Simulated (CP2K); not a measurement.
# GeHBrF (SMILES [F][GeH][Br]) at MNDO

Aim: the energy change on altering one bond length of GeHBrF at MNDO, from 2 runs. 

The calculation is run with CP2K 2026.2.

4 further runs of the same task are left out: 1 that didn't finish, 3 set aside as unsound or not needed.

### 1 The molecule

GeHBrF has 4 atoms, charge 0, and is taken as a doublet. SMILES: `[F][GeH][Br]`. Geometry: a GFN2-xTB relaxation, a rough one for these elements and not checked as a minimum.

Bond lengths: F1–Ge2 1.808 Å, Ge2–Br3 2.358 Å, Ge2–H4 1.655 Å. Angles: F1–Ge2–Br3 101.8°, F1–Ge2–H4 94.1°, Br3–Ge2–H4 102.4°.

### 2 A single-point energy at MNDO

The input, gas.inp:

```
&GLOBAL
  PROJECT_NAME gas
  RUN_TYPE ENERGY
  PRINT_LEVEL MEDIUM
&END
&FORCE_EVAL
  METHOD QS
  &DFT
    MULTIPLICITY 2
    UKS T
    &QS
      METHOD MNDO
      EPS_DEFAULT 1.0E-10
      &SE
        &COULOMB
          CUTOFF [angstrom] 50
          RC_RANGE [angstrom] 0
        &END
        &EXCHANGE
          CUTOFF [angstrom] 50
          RC_RANGE [angstrom] 0
        &END
      &END
    &END
    &POISSON
      PERIODIC NONE
      POISSON_SOLVER ANALYTIC
    &END
    ! self-consistent field
    &SCF
      SCF_GUESS ATOMIC
      EPS_SCF 1.0E-06
      MAX_SCF 80
      ADDED_MOS 8
      &DIAGONALIZATION
        ALGORITHM STANDARD
      &END
      &MIXING
        METHOD DIRECT_P_MIXING
        ALPHA 0.4
      &END
    &END
    &PRINT
      &MOMENTS
        PERIODIC F
        REFERENCE COM
        MAX_MOMENT 1
      &END
      &MO ON
        ENERGIES T
        OCCUPATION_NUMBERS T
        NDIGITS 6
        &EACH
          QS_SCF 0
        &END
        ADD_LAST NUMERIC
      &END
      &HIRSHFELD OFF
      &END
    &END
  &END
  &SUBSYS
    &CELL
      ABC 11.4 13.1 12.7
      PERIODIC NONE
    &END
    &COORD
      F      5.858065     6.682345     7.682700
      Ge     6.376065     6.709155     5.951100
      Br     5.023935     5.017775     5.017300
      H      5.524115     8.082225     5.594260
    &END
  &END
&END
```

Started as:

```
$ OMP_NUM_THREADS=1 cp2k.psmp -i gas.inp -o gas.out
```

Standard output:

```text
CP2K| version string:                                       CP2K version 2026.2
[...]
 GLOBAL| Method name                                                        CP2K
[...]
 GLOBAL| Run type                                                         ENERGY
[...]
 *** WARNING in qs_environment.F:2191 :: More ADDED_MOs requested for beta ***
 *** spin than available.                                                  ***
 *** WARNING in qs_environment.F:2210 :: More added MOs requested than     ***
 *** available. The full set of unoccupied MOs will be used. Use           ***
 *** 'ADDED_MOS -1' to always use all available MOs and to get rid of this ***
[...]
                             - Atoms:                                          4
[...]
                             - Spherical basis functions:                     13
[...]
 Number of electrons:                                                         10
[...]
     1 P_Mix/Diag. 0.40E+00    0.0     0.45967657       -31.9754148808 -3.20E+01
[...]
    20 DIIS/Diag.  0.21E-06    0.0     0.00000027       -33.8777731788 -3.09E-12
  *** SCF run converged in    20 steps ***
  Core-core repulsion energy [eV]:                            652.74316010681150
  Core Hamiltonian energy [eV]:                             -1579.31271086833044
  Two-electron integral energy [eV]:                            9.41692117459248
  Electronic energy [eV]:                                   -1574.60425028103418
  Total energy [eV]:                                         -921.86109017422268
  Atomic reference energy [eV]:                               919.63938954167168
  Heat of formation [kcal/mol]:                               -51.23363776433334
[...]
 SE_DIPOLE| Moment [Debye]         -4.86804055      -2.14832205       0.90576576
 SE_DIPOLE| Derivative [a.u.]       0.00000000       0.00000000       0.00000000
 ENERGY| Total FORCE_EVAL ( QS ) energy [hartree]            -33.877773178820156
[...]
```

It took 0.42 s on 1 thread of Arm Neoverse N1, shared host; peak memory 0.14 GiB.

### 3 The distorted shape at the same level

The input, job.inp:

```
&GLOBAL
  PROJECT job
  RUN_TYPE ENERGY
  PRINT_LEVEL MEDIUM
&END GLOBAL
&FORCE_EVAL
  METHOD QUICKSTEP
  &DFT
    MULTIPLICITY 2
    LSD T
    &QS
      METHOD MNDO
      EPS_DEFAULT 1.0E-10
      &SE
        &COULOMB
          CUTOFF [angstrom] 50
          RC_RANGE [angstrom] 0
        &END COULOMB
        &EXCHANGE
          CUTOFF [angstrom] 50
          RC_RANGE [angstrom] 0
        &END EXCHANGE
      &END SE
    &END QS
    &POISSON
      PERIODIC NONE
      POISSON_SOLVER ANALYTIC
    &END POISSON
    &SCF
      SCF_GUESS ATOMIC
      EPS_SCF 1.0E-06
      MAX_SCF 80
      ADDED_MOS 8
      &DIAGONALIZATION
        ALGORITHM STANDARD
      &END DIAGONALIZATION
      &MIXING
        METHOD DIRECT_P_MIXING
        ALPHA 0.4
      &END MIXING
    &END SCF
    &PRINT
      &MOMENTS
        PERIODIC F
        REFERENCE COM
        MAX_MOMENT 1
      &END MOMENTS
      &MO ON
        ENERGIES T
        OCCUPATION_NUMBERS T
        NDIGITS 6
        &EACH
          QS_SCF 0
        &END EACH
        ADD_LAST NUMERIC
      &END MO
      &HIRSHFELD OFF
      &END HIRSHFELD
    &END PRINT
  &END DFT
  &SUBSYS
    &CELL
      ABC 12.7 14.8 13.6
      PERIODIC NONE
    &END CELL
    &COORD
      F      7.184142     8.378051     8.599608
      Ge     7.702142     8.404860     6.868008
      Br     4.997858     5.022070     5.000391
      H      6.850192     9.777930     6.511168
    &END COORD
  &END SUBSYS
&END FORCE_EVAL
```

Started as:

```
$ OMP_NUM_THREADS=1 cp2k.psmp job.inp > job.out
```

Standard output:

```text
CP2K| version string:                                       CP2K version 2026.2
[...]
 GLOBAL| Method name                                                        CP2K
[...]
 GLOBAL| Run type                                                         ENERGY
[...]
 *** WARNING in qs_environment.F:2191 :: More ADDED_MOs requested for beta ***
 *** spin than available.                                                  ***
 *** WARNING in qs_environment.F:2210 :: More added MOs requested than     ***
 *** available. The full set of unoccupied MOs will be used. Use           ***
 *** 'ADDED_MOS -1' to always use all available MOs and to get rid of this ***
[...]
                             - Atoms:                                          4
[...]
                             - Spherical basis functions:                     13
[...]
 Number of electrons:                                                         10
[...]
     1 P_Mix/Diag. 0.40E+00    0.0     0.47122544       -32.0336585559 -3.20E+01
[...]
    80 DIIS/Diag.  0.32E-06    0.0     0.00000040       -33.7964406533 -6.82E-13
  *** SCF run converged in    80 steps ***
  Core-core repulsion energy [eV]:                            489.91940384047598
  Core Hamiltonian energy [eV]:                             -1552.89482606263709
  Two-electron integral energy [eV]:                          286.65500524101049
  Electronic energy [eV]:                                   -1409.56732344213196
  Total energy [eV]:                                         -919.64791960165599
  Atomic reference energy [eV]:                               919.63938954167168
  Heat of formation [kcal/mol]:                                -0.19670787186101
[...]
 SE_DIPOLE| Moment [Debye]         -1.44808160       0.95907734       1.94354825
 SE_DIPOLE| Derivative [a.u.]       0.00000000       0.00000000       0.00000000
 ENERGY| Total FORCE_EVAL ( QS ) energy [hartree]            -33.796440653277415
[...]
```

Run time: 0.58 s. Hardware: 1 thread of Arm Neoverse N1, shared host; peak memory 0.14 GiB.

### 4 Summary of results

Level: MNDO.

| quantity | value |
| --- | --- |
| first shape: total energy | -33.87777 Eh |
| first shape: dipole moment | 5.40 D |
| first shape: HOMO energy (highest over α and β) | -10.05 eV |
| first shape: LUMO energy (lowest over α and β) | -1.74 eV |
| first shape: heat of formation | -51.2 kcal/mol |
| distorted shape: total energy | -33.79644 Eh |
| distorted shape: dipole moment | 2.61 D |
| distorted shape: HOMO energy (highest over α and β) | -8.17 eV |
| distorted shape: LUMO energy (lowest over α and β) | -3.03 eV |
| distorted shape: heat of formation | -0.2 kcal/mol |
| energy change with the Ge2–Br3 bond stretched from 2.358 to 4.716 Å | 2.213 eV |

**Reading.** With the Ge2–Br3 bond stretched from 2.358 to 4.716 Å the energy rises by 2.21 eV (214 kJ/mol). The first shape isn't relaxed at this level, so the change isn't measured from a minimum.
